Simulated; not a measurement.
Debugging a comparison of dispersion corrections of GeH6S2Si, SMILES [SiH3][S][GeH2][SH] (unnamed code through its Python package).

`disp.py`:
```python
"""Dispersion corrections for GeH6S2Si."""

import warnings

import dft as az

BASIS = "def2-SVP"

warnings.simplefilter("ignore", az.DeckWarning)

geometry_ang = [
    ("Si", (1.4775, 0.0049, 0.8469)),
    ("S", (0.4112, -1.7285, 0.1588)),
    ("Ge", (-1.3967, -0.5512, -0.3803)),
    ("S", (-1.0291, 0.6053, -2.2415)),
    ("H", (1.7613, 0.8984, -0.2851)),
    ("H", (2.7505, -0.4184, 1.4487)),
    ("H", (0.6799, 0.7153, 1.8578)),
    ("H", (-1.7796, 0.4119, 0.7728)),
    ("H", (-2.5728, -1.5304, -0.6256)),
    ("H", (-0.3021, 1.5927, -1.5525)),
]
mol = az.Crystal.molecule()
for symbol, xyz in geometry_ang:
    mol = mol.atom(symbol, xyz)

model = mol.basis(gaussian=BASIS)
for name in ["pbe0", "revpbe"]:
    for correction in ("d3bj", "d4"):
        report = model.functional(name, dispersion=correction).run(threads=1, pin="off").report
        print(f"{name:8s} {correction:5s} total {report['free_energy_ev']:.5f} eV, of which dispersion {1000 * report['dispersion']['energy']['ev']:.2f} meV")
```

`python disp.py` gives:
```text
Traceback (most recent call last):
  File "disp.py", line 27, in <module>
    model = mol.basis(gaussian=BASIS)
            ^^^^^^^^^
AttributeError: 'Crystal' object has no attribute 'basis'
```

Why does it end like this?

The fault: settings are called on the crystal, without .calculation(). The change:

```diff
--- before
+++ after
@@ -26,3 +26,3 @@
 
-model = mol.basis(gaussian=BASIS)
+model = mol.calculation().basis(gaussian=BASIS)
 for name in ["pbe0", "revpbe"]:
```

The mended script runs so:

`python disp.py` gives:
```text
pbe0     d3bj  total -86131.88338 eV, of which dispersion -294.03 meV
pbe0     d4    total -86131.86212 eV, of which dispersion -272.78 meV
revpbe   d3bj  total -86140.25844 eV, of which dispersion -722.93 meV
revpbe   d4    total -86140.31665 eV, of which dispersion -781.15 meV
```

What to keep in mind:
- Total energies depend on the basis set; only differences at equal settings carry meaning.
- The geometry is a force-field or estimated start, not a minimum of this method, and the basis set is short of its limit. D4 holds the three-body term, and d3bj doesn't.
- Wall time of the script: 19 s on 1 thread of Arm Neoverse V1, on a shared host, peak memory 0.32 GiB.
